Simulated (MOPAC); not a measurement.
# PM3 run of C4H14OSi2 (SMILES C[SiH](C)O[SiH](C)C)

Aim: the adiabatic ionisation energy of C4H14OSi2 at PM3, from 2 runs. 

The results are computed with MOPAC 23.2.5.

9 further runs of the same task are left out: 9 set aside as unsound or not needed.

**1. The molecule**

C4H14OSi2 has 21 atoms, charge 0, and is taken as a singlet. As SMILES, `C[SiH](C)O[SiH](C)C`. All atoms were displaced at random from a relaxed shape. The run starts from this shape.

Some bond lengths: C1–Si2 1.904 Å, Si2–C3 1.912 Å, Si2–O4 1.622 Å, O4–Si5 1.625 Å, Si5–C6 1.907 Å, Si5–C7 1.878 Å, C1–H8 1.077 Å, C1–H9 1.096 Å, C1–H10 1.082 Å, Si2–H11 1.477 Å, C3–H12 1.069 Å, C3–H13 1.071 Å, C3–H14 1.086 Å, Si5–H15 1.478 Å, C6–H16 1.085 Å, C6–H17 1.097 Å. Some angles: C1–Si2–C3 109.5°, C1–Si2–O4 110.1°, C3–Si2–O4 110.4°, Si2–O4–Si5 156.7°, O4–Si5–C6 106.9°, O4–Si5–C7 111.5°, C6–Si5–C7 110.5°, C1–Si2–H11 110.8°, C3–Si2–H11 111.4°, O4–Si2–H11 104.6°.

**2. A structure relaxation at PM3**

File run.mop:

```
EF CYCLES=300 BONDS GNORM=0.02 GRADIENTS DISP PM3 AUX(PRECISION=6) T=10M THREADS=1
C4H14OSi2

C -0.626340 1 -1.177318 1 2.120128 1
Si -0.960642 1 0.529460 1 1.344203 1
C -2.649657 1 0.504673 1 0.447963 1
O 0.225047 1 0.910087 1 0.305475 1
Si 1.141137 1 0.772756 1 -1.029715 1
C 2.821401 1 0.060114 1 -0.478082 1
C 0.337205 1 -0.349831 1 -2.302936 1
H -1.344022 1 -1.440979 1 2.878623 1
H 0.369877 1 -1.201124 1 2.576824 1
H -0.625310 1 -1.955184 1 1.368047 1
H -0.911725 1 1.589694 1 2.370715 1
H -3.464236 1 0.391693 1 1.130717 1
H -2.697218 1 -0.288970 1 -0.269786 1
H -2.805456 1 1.423124 1 -0.109874 1
H 1.266541 1 2.175818 1 -1.477288 1
H 3.267992 1 0.635322 1 0.326795 1
H 3.531882 1 0.034289 1 -1.312985 1
H 2.732686 1 -0.962355 1 -0.128909 1
H 0.199347 1 -1.348769 1 -1.949487 1
H 0.902491 1 -0.358360 1 -3.219224 1
H -0.660639 1 0.057664 1 -2.552128 1
```

Launch:

```console
mopac run.mop
```

run.out:

```text
MOPAC v23.2.5
PM3 CALCULATION RESULTS

 *  PM3        - The PM3 Hamiltonian to be used
 *  EF         - USE EF ROUTINE FOR MINIMUM SEARCH
 *  THREADS=1  - MULTI-THREADING NOT USED
 *  CYCLES=    - DO A MAXIMUM OF 300 STEPS
 *  GNORM      - EXIT WHEN GRADIENT NORM DROPS BELOW 0.020
 *  AUX        - OUTPUT AUXILIARY INFORMATION
 *  GRADIENTS  - ALL GRADIENTS TO BE PRINTED
 *  DISP       - PRINT DISPERSION AND HYDROGEN BOND ENERGIES
 *  BONDS      - FINAL BOND-ORDER MATRIX TO BE PRINTED
EF CYCLES=300 BONDS GNORM=0.02 GRADIENTS DISP PM3 AUX(PRECISION=6) T=10M THREADS=1
 C4H14OSi2

   ATOM   CHEMICAL          X               Y               Z
  NUMBER   SYMBOL      (ANGSTROMS)     (ANGSTROMS)     (ANGSTROMS)

     1       C         -0.62634000  *  -1.17731800  *   2.12012800  *
     2      Si         -0.96064200  *   0.52946000  *   1.34420300  *
     3       C         -2.64965700  *   0.50467300  *   0.44796300  *
     4       O          0.22504700  *   0.91008700  *   0.30547500  *
     5      Si          1.14113700  *   0.77275600  *  -1.02971500  *
     6       C          2.82140100  *   0.06011400  *  -0.47808200  *
     7       C          0.33720500  *  -0.34983100  *  -2.30293600  *
     8       H         -1.34402200  *  -1.44097900  *   2.87862300  *
     9       H          0.36987700  *  -1.20112400  *   2.57682400  *
    10       H         -0.62531000  *  -1.95518400  *   1.36804700  *
    11       H         -0.91172500  *   1.58969400  *   2.37071500  *
    12       H         -3.46423600  *   0.39169300  *   1.13071700  *
    13       H         -2.69721800  *  -0.28897000  *  -0.26978600  *
    14       H         -2.80545600  *   1.42312400  *  -0.10987400  *
    15       H          1.26654100  *   2.17581800  *  -1.47728800  *
    16       H          3.26799200  *   0.63532200  *   0.32679500  *
    17       H          3.53188200  *   0.03428900  *  -1.31298500  *
    18       H          2.73268600  *  -0.96235500  *  -0.12890900  *
    19       H          0.19934700  *  -1.34876900  *  -1.94948700  *
    20       H          0.90249100  *  -0.35836000  *  -3.21922400  *
    21       H         -0.66063900  *   0.05766400  *  -2.55212800  *

          CARTESIAN COORDINATES

    NO.       ATOM           X           Y           Z

     1         C         -0.6263     -1.1773      2.1201
     2        Si         -0.9606      0.5295      1.3442
     3         C         -2.6497      0.5047      0.4480
     4         O          0.2250      0.9101      0.3055
     5        Si          1.1411      0.7728     -1.0297
     6         C          2.8214      0.0601     -0.4781
     7         C          0.3372     -0.3498     -2.3029
     8         H         -1.3440     -1.4410      2.8786
     9         H          0.3699     -1.2011      2.5768
    10         H         -0.6253     -1.9552      1.3680
    11         H         -0.9117      1.5897      2.3707
    12         H         -3.4642      0.3917      1.1307
    13         H         -2.6972     -0.2890     -0.2698
    14         H         -2.8055      1.4231     -0.1099
    15         H          1.2665      2.1758     -1.4773
    16         H          3.2680      0.6353      0.3268
    17         H          3.5319      0.0343     -1.3130
    18         H          2.7327     -0.9624     -0.1289
    19         H          0.1993     -1.3488     -1.9495
    20         H          0.9025     -0.3584     -3.2192
    21         H         -0.6606      0.0577     -2.5521

           Empirical Formula: C4 H14 O Si2  =    21 atoms

      MOLECULAR POINT GROUP   :   C1

      RHF CALCULATION, NO. OF DOUBLY OCCUPIED LEVELS = 22

          Geometry optimization using EF

          DIAGONAL MATRIX USED AS START HESSIAN

 CYCLE:     1 TIME:   0.008 TIME LEFT: 10.00M  GRAD.:    75.111 HEAT: -139.9639
 CYCLE:     2 TIME:   0.012 TIME LEFT: 10.00M  GRAD.:    55.510 HEAT: -141.8568
 CYCLE:     3 TIME:   0.004 TIME LEFT: 10.00M  GRAD.:    59.831 HEAT: -142.5370
 CYCLE:     4 TIME:   0.008 TIME LEFT: 10.00M  GRAD.:    32.679 HEAT: -143.5890
 CYCLE:     5 TIME:   0.008 TIME LEFT: 10.00M  GRAD.:    21.093 HEAT: -144.0047
 CYCLE:     6 TIME:   0.004 TIME LEFT: 10.00M  GRAD.:    30.545 HEAT: -144.2363
 CYCLE:     7 TIME:   0.004 TIME LEFT: 10.00M  GRAD.:    19.296 HEAT: -144.7233
 CYCLE:     8 TIME:   0.008 TIME LEFT: 10.00M  GRAD.:    21.289 HEAT: -145.1146
 CYCLE:     9 TIME:   0.004 TIME LEFT: 10.00M  GRAD.:    28.948 HEAT: -145.3471
 CYCLE:    10 TIME:   0.004 TIME LEFT: 10.00M  GRAD.:    35.814 HEAT: -145.4662
[... 136 lines of further cycles ...]
 CYCLE:   147 TIME:   0.008 TIME LEFT:  9.99M  GRAD.:     0.180 HEAT: -149.4573
 CYCLE:   148 TIME:   0.004 TIME LEFT:  9.99M  GRAD.:     0.331 HEAT: -149.4575
 CYCLE:   149 TIME:   0.004 TIME LEFT:  9.99M  GRAD.:     0.279 HEAT: -149.4576
 CYCLE:   150 TIME:   0.004 TIME LEFT:  9.99M  GRAD.:     0.072 HEAT: -149.4576
 CYCLE:   151 TIME:   0.004 TIME LEFT:  9.99M  GRAD.:     0.076 HEAT: -149.4577
 CYCLE:   152 TIME:   0.004 TIME LEFT:  9.99M  GRAD.:     0.072 HEAT: -149.4578
 CYCLE:   153 TIME:   0.008 TIME LEFT:  9.99M  GRAD.:     0.443 HEAT: -149.4567
 CYCLE:   154 TIME:   0.004 TIME LEFT:  9.99M  GRAD.:     0.036 HEAT: -149.4579
 CYCLE:   155 TIME:   0.004 TIME LEFT:  9.99M  GRAD.:     0.026 HEAT: -149.4579
 CYCLE:   156 TIME:   0.008 TIME LEFT:  9.99M  GRAD.:     0.020 HEAT: -149.4579

     GRADIENT =  0.01988 IS LESS THAN CUTOFF =  0.02000

 -------------------------------------------------------------------------------
 EF CYCLES=300 BONDS GNORM=0.02 GRADIENTS DISP PM3 AUX(PRECISION=6) T=10M THREADS=1
 C4H14OSi2

     GEOMETRY OPTIMISED USING EIGENVECTOR FOLLOWING (EF).
     SCF FIELD WAS ACHIEVED

                              PM3 CALCULATION

          FINAL HEAT OF FORMATION =       -149.45787 KCAL/MOL =    -625.33175 KJ/MOL

          TOTAL ENERGY            =     -26118.42387 KCAL/MOL = ELECTRONIC ENERGY + CORE-CORE REPULSION
          ENERGY OF ATOMS         =      25968.96600 KCAL/MOL
                              SUM =       -149.45787 KCAL/MOL
          DISPERSION ENERGY       =          0.00000 KCAL/MOL
                              SUM =       -149.45787 KCAL/MOL = FINAL HEAT OF FORMATION

          TOTAL ENERGY            =      -1132.60206 EV
          ELECTRONIC ENERGY       =      -5094.09722 EV
          CORE-CORE REPULSION     =       3961.49516 EV
          COSMO AREA              =        180.14 SQUARE ANGSTROMS
          COSMO VOLUME            =        194.20 CUBIC ANGSTROMS

          GRADIENT NORM           =          0.01988          =       0.00434 PER ATOM
          IONIZATION POTENTIAL    =          9.454376 EV
          HOMO LUMO ENERGIES (EV) =         -9.454  1.141
          NO. OF FILLED LEVELS    =         22
          MOLECULAR WEIGHT        =        134.3250         POINT GROUP:  C2

          MOLECULAR DIMENSIONS (Angstroms)

            Atom       Atom       Distance
            H    17    H    12     6.77323
            H     9    H    20     5.00364
            H    15    H    10     3.65236

          SCF CALCULATIONS        =        166

          WALL-CLOCK TIME         =      0.789 SECONDS
          COMPUTATION TIME        =      0.789 SECONDS

       FINAL  POINT  AND  DERIVATIVES

   PARAMETER     ATOM    TYPE            VALUE        GRADIENT
      1          1  C    CARTESIAN X    -0.256918     -0.002427  KCAL/ANGSTROM
      2          1  C    CARTESIAN Y    -1.121936      0.001503  KCAL/ANGSTROM
      3          1  C    CARTESIAN Z     1.774052     -0.001683  KCAL/ANGSTROM
      4          2 Si    CARTESIAN X    -0.897216     -0.002749  KCAL/ANGSTROM
      5          2 Si    CARTESIAN Y     0.581657      0.001051  KCAL/ANGSTROM
      6          2 Si    CARTESIAN Z     1.254224     -0.003795  KCAL/ANGSTROM
      7          3  C    CARTESIAN X    -2.548059     -0.003923  KCAL/ANGSTROM
      8          3  C    CARTESIAN Y     0.392429      0.001454  KCAL/ANGSTROM
      9          3  C    CARTESIAN Z     0.349721     -0.004204  KCAL/ANGSTROM
     10          4  O    CARTESIAN X     0.203078     -0.000679  KCAL/ANGSTROM
     11          4  O    CARTESIAN Y     1.443338     -0.001147  KCAL/ANGSTROM
     12          4  O    CARTESIAN Z     0.324008      0.000376  KCAL/ANGSTROM
     13          5 Si    CARTESIAN X     1.099987      0.002241  KCAL/ANGSTROM
     14          5 Si    CARTESIAN Y     0.787644     -0.000471  KCAL/ANGSTROM
     15          5 Si    CARTESIAN Z    -0.934531      0.001559  KCAL/ANGSTROM
     16          6  C    CARTESIAN X     2.598456      0.002549  KCAL/ANGSTROM
     17          6  C    CARTESIAN Y    -0.161490      0.000394  KCAL/ANGSTROM
     18          6  C    CARTESIAN Z    -0.276395      0.003445  KCAL/ANGSTROM
     19          7  C    CARTESIAN X     0.081212      0.003352  KCAL/ANGSTROM
     20          7  C    CARTESIAN Y    -0.336051     -0.003024  KCAL/ANGSTROM
     21          7  C    CARTESIAN Z    -2.066586     -0.000340  KCAL/ANGSTROM
     22          8  H    CARTESIAN X    -0.981026     -0.003555  KCAL/ANGSTROM
     23          8  H    CARTESIAN Y    -1.638658     -0.000624  KCAL/ANGSTROM
     24          8  H    CARTESIAN Z     2.409676      0.001971  KCAL/ANGSTROM
     25          9  H    CARTESIAN X     0.680221     -0.000608  KCAL/ANGSTROM
     26          9  H    CARTESIAN Y    -1.036811      0.001234  KCAL/ANGSTROM
     27          9  H    CARTESIAN Z     2.332210      0.001175  KCAL/ANGSTROM
     28         10  H    CARTESIAN X    -0.065514     -0.001498  KCAL/ANGSTROM
     29         10  H    CARTESIAN Y    -1.752891     -0.000560  KCAL/ANGSTROM
     30         10  H    CARTESIAN Z     0.899661      0.001000  KCAL/ANGSTROM
     31         11  H    CARTESIAN X    -1.143481     -0.001458  KCAL/ANGSTROM
     32         11  H    CARTESIAN Y     1.392595      0.000200  KCAL/ANGSTROM
     33         11  H    CARTESIAN Z     2.504119     -0.000853  KCAL/ANGSTROM
     34         12  H    CARTESIAN X    -3.261989      0.003596  KCAL/ANGSTROM
     35         12  H    CARTESIAN Y    -0.181182     -0.002302  KCAL/ANGSTROM
     36         12  H    CARTESIAN Z     0.947134     -0.004865  KCAL/ANGSTROM
     37         13  H    CARTESIAN X    -2.416153      0.000843  KCAL/ANGSTROM
     38         13  H    CARTESIAN Y    -0.125074      0.006725  KCAL/ANGSTROM
     39         13  H    CARTESIAN Z    -0.606273      0.000998  KCAL/ANGSTROM
     40         14  H    CARTESIAN X    -2.995121     -0.003158  KCAL/ANGSTROM
     41         14  H    CARTESIAN Y     1.368020     -0.003591  KCAL/ANGSTROM
     42         14  H    CARTESIAN Z     0.139840      0.001970  KCAL/ANGSTROM
     43         15  H    CARTESIAN X     1.610050     -0.000463  KCAL/ANGSTROM
     44         15  H    CARTESIAN Y     1.946004     -0.000538  KCAL/ANGSTROM
     45         15  H    CARTESIAN Z    -1.758278     -0.000113  KCAL/ANGSTROM
     46         16  H    CARTESIAN X     3.258037      0.004396  KCAL/ANGSTROM
     47         16  H    CARTESIAN Y     0.495310     -0.000020  KCAL/ANGSTROM
     48         16  H    CARTESIAN Z     0.297542     -0.001841  KCAL/ANGSTROM
     49         17  H    CARTESIAN X     3.183278     -0.001800  KCAL/ANGSTROM
     50         17  H    CARTESIAN Y    -0.591479     -0.001140  KCAL/ANGSTROM
     51         17  H    CARTESIAN Z    -1.094135      0.002888  KCAL/ANGSTROM
     52         18  H    CARTESIAN X     2.288469      0.003101  KCAL/ANGSTROM
     53         18  H    CARTESIAN Y    -0.979273      0.004276  KCAL/ANGSTROM
     54         18  H    CARTESIAN Z     0.382566      0.000251  KCAL/ANGSTROM
     55         19  H    CARTESIAN X    -0.305977     -0.004370  KCAL/ANGSTROM
     56         19  H    CARTESIAN Y    -1.200442      0.000171  KCAL/ANGSTROM
     57         19  H    CARTESIAN Z    -1.516849      0.000896  KCAL/ANGSTROM
     58         20  H    CARTESIAN X     0.684093      0.002132  KCAL/ANGSTROM
     59         20  H    CARTESIAN Y    -0.709249     -0.003663  KCAL/ANGSTROM
     60         20  H    CARTESIAN Z    -2.898825      0.003071  KCAL/ANGSTROM
     61         21  H    CARTESIAN X    -0.775400      0.004479  KCAL/ANGSTROM
     62         21  H    CARTESIAN Y     0.199994      0.000073  KCAL/ANGSTROM
     63         21  H    CARTESIAN Z    -2.485978     -0.001907  KCAL/ANGSTROM

   ATOM   CHEMICAL          X               Y               Z
  NUMBER   SYMBOL      (ANGSTROMS)     (ANGSTROMS)     (ANGSTROMS)

     1       C         -0.25691836  *  -1.12193616  *   1.77405194  *
     2      Si         -0.89721639  *   0.58165725  *   1.25422352  *
     3       C         -2.54805926  *   0.39242867  *   0.34972091  *
     4       O          0.20307835  *   1.44333847  *   0.32400799  *
     5      Si          1.09998658  *   0.78764407  *  -0.93453133  *
     6       C          2.59845604  *  -0.16149009  *  -0.27639482  *
     7       C          0.08121230  *  -0.33605094  *  -2.06658574  *
     8       H         -0.98102580  *  -1.63865824  *   2.40967573  *
     9       H          0.68022148  *  -1.03681113  *   2.33221044  *
    10       H         -0.06551358  *  -1.75289078  *   0.89966132  *
    11       H         -1.14348109  *   1.39259462  *   2.50411896  *
    12       H         -3.26198881  *  -0.18118225  *   0.94713364  *
    13       H         -2.41615325  *  -0.12507390  *  -0.60627251  *
    14       H         -2.99512147  *   1.36802023  *   0.13984038  *
    15       H          1.61005018  *   1.94600403  *  -1.75827785  *
    16       H          3.25803680  *   0.49531011  *   0.29754244  *
    17       H          3.18327767  *  -0.59147923  *  -1.09413543  *
    18       H          2.28846852  *  -0.97927262  *   0.38256586  *
    19       H         -0.30597656  *  -1.20044155  *  -1.51684947  *
    20       H          0.68409334  *  -0.70924930  *  -2.89882493  *
    21       H         -0.77540049  *   0.19999414  *  -2.48597823  *

                             CARTESIAN COORDINATES

   1    C       -0.256918362    -1.121936162     1.774051941
   2   Si       -0.897216391     0.581657248     1.254223516
   3    C       -2.548059264     0.392428674     0.349720914
   4    O        0.203078354     1.443338471     0.324007994
   5   Si        1.099986583     0.787644071    -0.934531331
   6    C        2.598456041    -0.161490087    -0.276394825
   7    C        0.081212295    -0.336050941    -2.066585744
   8    H       -0.981025799    -1.638658241     2.409675727
   9    H        0.680221480    -1.036811130     2.332210437
  10    H       -0.065513580    -1.752890784     0.899661322
  11    H       -1.143481094     1.392594617     2.504118964
  12    H       -3.261988811    -0.181182249     0.947133642
  13    H       -2.416153246    -0.125073903    -0.606272511
  14    H       -2.995121471     1.368020231     0.139840383
  15    H        1.610050176     1.946004028    -1.758277846
  16    H        3.258036798     0.495310111     0.297542444
  17    H        3.183277673    -0.591479227    -1.094135434
  18    H        2.288468521    -0.979272623     0.382565861
  19    H       -0.305976560    -1.200441553    -1.516849466
  20    H        0.684093338    -0.709249298    -2.898824932
  21    H       -0.775400493     0.199994140    -2.485978233

           Empirical Formula: C4 H14 O Si2  =    21 atoms

      MOLECULAR POINT GROUP   :   C2

                  EIGENVALUES
 -34.37286 -30.34180 -28.70071 -28.21558 -27.15029 -16.19314 -15.33172 -13.96314
 -13.91973 -13.75252 -13.61939 -13.36656 -13.19527 -13.03118 -12.76729 -12.33725
 -12.03493 -11.73180 -10.46851 -10.13910  -9.69158  -9.45438   1.14058   1.16513
   1.37022   1.71940   2.00127   2.32870   2.49559   3.02779   4.55645   4.73590
   4.79934   4.80780   4.84908   4.88012   4.89875   4.92989   4.95684   4.98173
   5.02267   5.08514

              NET ATOMIC CHARGES AND DIPOLE CONTRIBUTIONS

  ATOM NO.   TYPE          CHARGE      No. of ELECS.   s-Pop       p-Pop
    1          C          -0.289962        4.2900     1.16427     3.12570
    2         Si           0.634533        3.3655     0.98692     2.37855
    3          C          -0.288649        4.2886     1.16360     3.12505
    4          O          -0.521294        6.5213     1.75473     4.76657
    5         Si           0.634563        3.3654     0.98690     2.37854
    6          C          -0.288569        4.2886     1.16359     3.12498
    7          C          -0.289962        4.2900     1.16426     3.12570
    8          H           0.050836        0.9492     0.94916
    9          H           0.054383        0.9456     0.94562
   10          H           0.052551        0.9474     0.94745
   11          H          -0.107530        1.1075     1.10753
   12          H           0.049178        0.9508     0.95082
   13          H           0.051670        0.9483     0.94833
   14          H           0.053626        0.9464     0.94637
   15          H          -0.107557        1.1076     1.10756
   16          H           0.053715        0.9463     0.94629
   17          H           0.049173        0.9508     0.95083
   18          H           0.051570        0.9484     0.94843
   19          H           0.052489        0.9475     0.94751
   20          H           0.050830        0.9492     0.94917
   21          H           0.054408        0.9456     0.94559
 DIPOLE           X         Y         Z       TOTAL
 POINT-CHG.    -0.129    -0.968    -0.209     0.998
 HYBRID        -0.075    -0.555    -0.121     0.573
 SUM           -0.204    -1.523    -0.330     1.571

          ATOMIC ORBITAL ELECTRON POPULATIONS

     Atom    s        px        py        pz
    1  C   1.16427   1.02968   1.06734   1.02868
    2 Si   0.98692   0.76526   0.79492   0.81836
    3  C   1.16360   1.06427   1.02510   1.03568
    4  O   1.75473   1.59740   1.64538   1.52378
    5 Si   0.98690   0.79150   0.82986   0.75718
    6  C   1.16359   1.05891   1.03794   1.02813
    7  C   1.16426   1.03965   1.04366   1.04239
    8  H   0.94916
    9  H   0.94562
   10  H   0.94745
   11  H   1.10753
   12  H   0.95082
   13  H   0.94833
   14  H   0.94637
   15  H   1.10756
   16  H   0.94629
   17  H   0.95083
   18  H   0.94843
   19  H   0.94751
   20  H   0.94917
   21  H   0.94559

          BONDING CONTRIBUTION OF EACH M.O.

  0.9446  1.8366  1.8770  1.8737  1.8849  1.9014  1.8789  1.8095  1.8871  2.0175
  1.7645  1.9074  2.0100  2.0144  2.0187  1.4294  1.6841  1.9587  1.9971  1.9627
  1.5526  1.2726 -2.1444 -2.1526 -1.7282 -1.9226 -1.9754 -1.9547 -2.0199 -1.8204
 -2.0138 -1.9992 -1.9737 -1.9924 -1.9742 -1.9703 -1.9772 -1.9697 -1.9717 -1.9665
 -1.9803 -1.9761

            (VALENCIES)   BOND ORDERS

     1  C     (3.956)     8  H 0.983     9  H 0.983    10  H 0.982     2 Si 0.943     4  O 0.035     3  C 0.012

     2 Si     (3.832)     1  C 0.943     3  C 0.943    11  H 0.941     4  O 0.936    15  H 0.019     5 Si 0.012

     3  C     (3.956)    14  H 0.984    12  H 0.983    13  H 0.983     2 Si 0.943     4  O 0.035     1  C 0.012

     4  O     (2.051)     2 Si 0.936     5 Si 0.936     6  C 0.035     3  C 0.035     1  C 0.035     7  C 0.035

     5 Si     (3.832)     7  C 0.943     6  C 0.943    15  H 0.941     4  O 0.936    11  H 0.019     2 Si 0.012

     6  C     (3.956)    16  H 0.984    17  H 0.983    18  H 0.983     5 Si 0.943     4  O 0.035     7  C 0.012

     7  C     (3.956)    20  H 0.983    21  H 0.983    19  H 0.982     5 Si 0.943     4  O 0.035     6  C 0.012

     8  H     (0.997)     1  C 0.983

     9  H     (0.997)     1  C 0.983

    10  H     (0.997)     1  C 0.982

    11  H     (0.988)     2 Si 0.941     5 Si 0.019

    12  H     (0.998)     3  C 0.983

    13  H     (0.997)     3  C 0.983

    14  H     (0.997)     3  C 0.984

    15  H     (0.988)     5 Si 0.941     2 Si 0.019

    16  H     (0.997)     6  C 0.984

    17  H     (0.998)     6  C 0.983

    18  H     (0.997)     6  C 0.983

    19  H     (0.997)     7  C 0.982

    20  H     (0.997)     7  C 0.983

    21  H     (0.997)     7  C 0.983

 *                    *
 * JOB ENDED NORMALLY *
 *                    *

 TOTAL JOB TIME:             0.79 SECONDS

 == MOPAC DONE ==
```

Run time: 0.83 s. Hardware: 1 thread of Arm Neoverse N1, shared host.

Step by step:

```csv
step,energy from the first frame kept (eV),largest force (eV/Å)
0,0.0000,1.3061
7,-0.2234,0.4137
14,-0.2675,0.3686
21,-0.2968,0.2360
28,-0.3472,0.1885
35,-0.3742,0.1143
42,-0.3835,0.0433
49,-0.3860,0.0346
56,-0.3921,0.1088
63,-0.3990,0.0244
70,-0.4005,0.0265
77,-0.4033,0.0216
84,-0.4062,0.0556
91,-0.4083,0.0259
98,-0.4089,0.0264
105,-0.4105,0.0366
112,-0.4115,0.0066
119,-0.4116,0.0038
126,-0.4116,0.0034
133,-0.4117,0.0028
140,-0.4117,0.0044
147,-0.4117,0.0073
154,-0.4117,0.0005
155,-0.4117,0.0003
```

After the run. Some bond lengths: C1–Si2 1.893 Å, Si2–C3 1.892 Å, Si2–O4 1.679 Å, O4–Si5 1.679 Å, Si5–C6 1.892 Å, Si5–C7 1.893 Å, C1–H8 1.093 Å, C1–H9 1.094 Å, C1–H10 1.095 Å, Si2–H11 1.510 Å, C3–H12 1.093 Å, C3–H13 1.095 Å, C3–H14 1.093 Å, Si5–H15 1.510 Å, C6–H16 1.094 Å, C6–H17 1.093 Å. Some angles: C1–Si2–C3 109.7°, C1–Si2–O4 113.1°, C3–Si2–O4 111.0°, Si2–O4–Si5 124.4°, O4–Si5–C6 111.0°, O4–Si5–C7 113.1°, C6–Si5–C7 109.7°, C1–Si2–H11 108.1°, C3–Si2–H11 107.9°, O4–Si2–H11 106.8°.

[end of part 1 of 2]
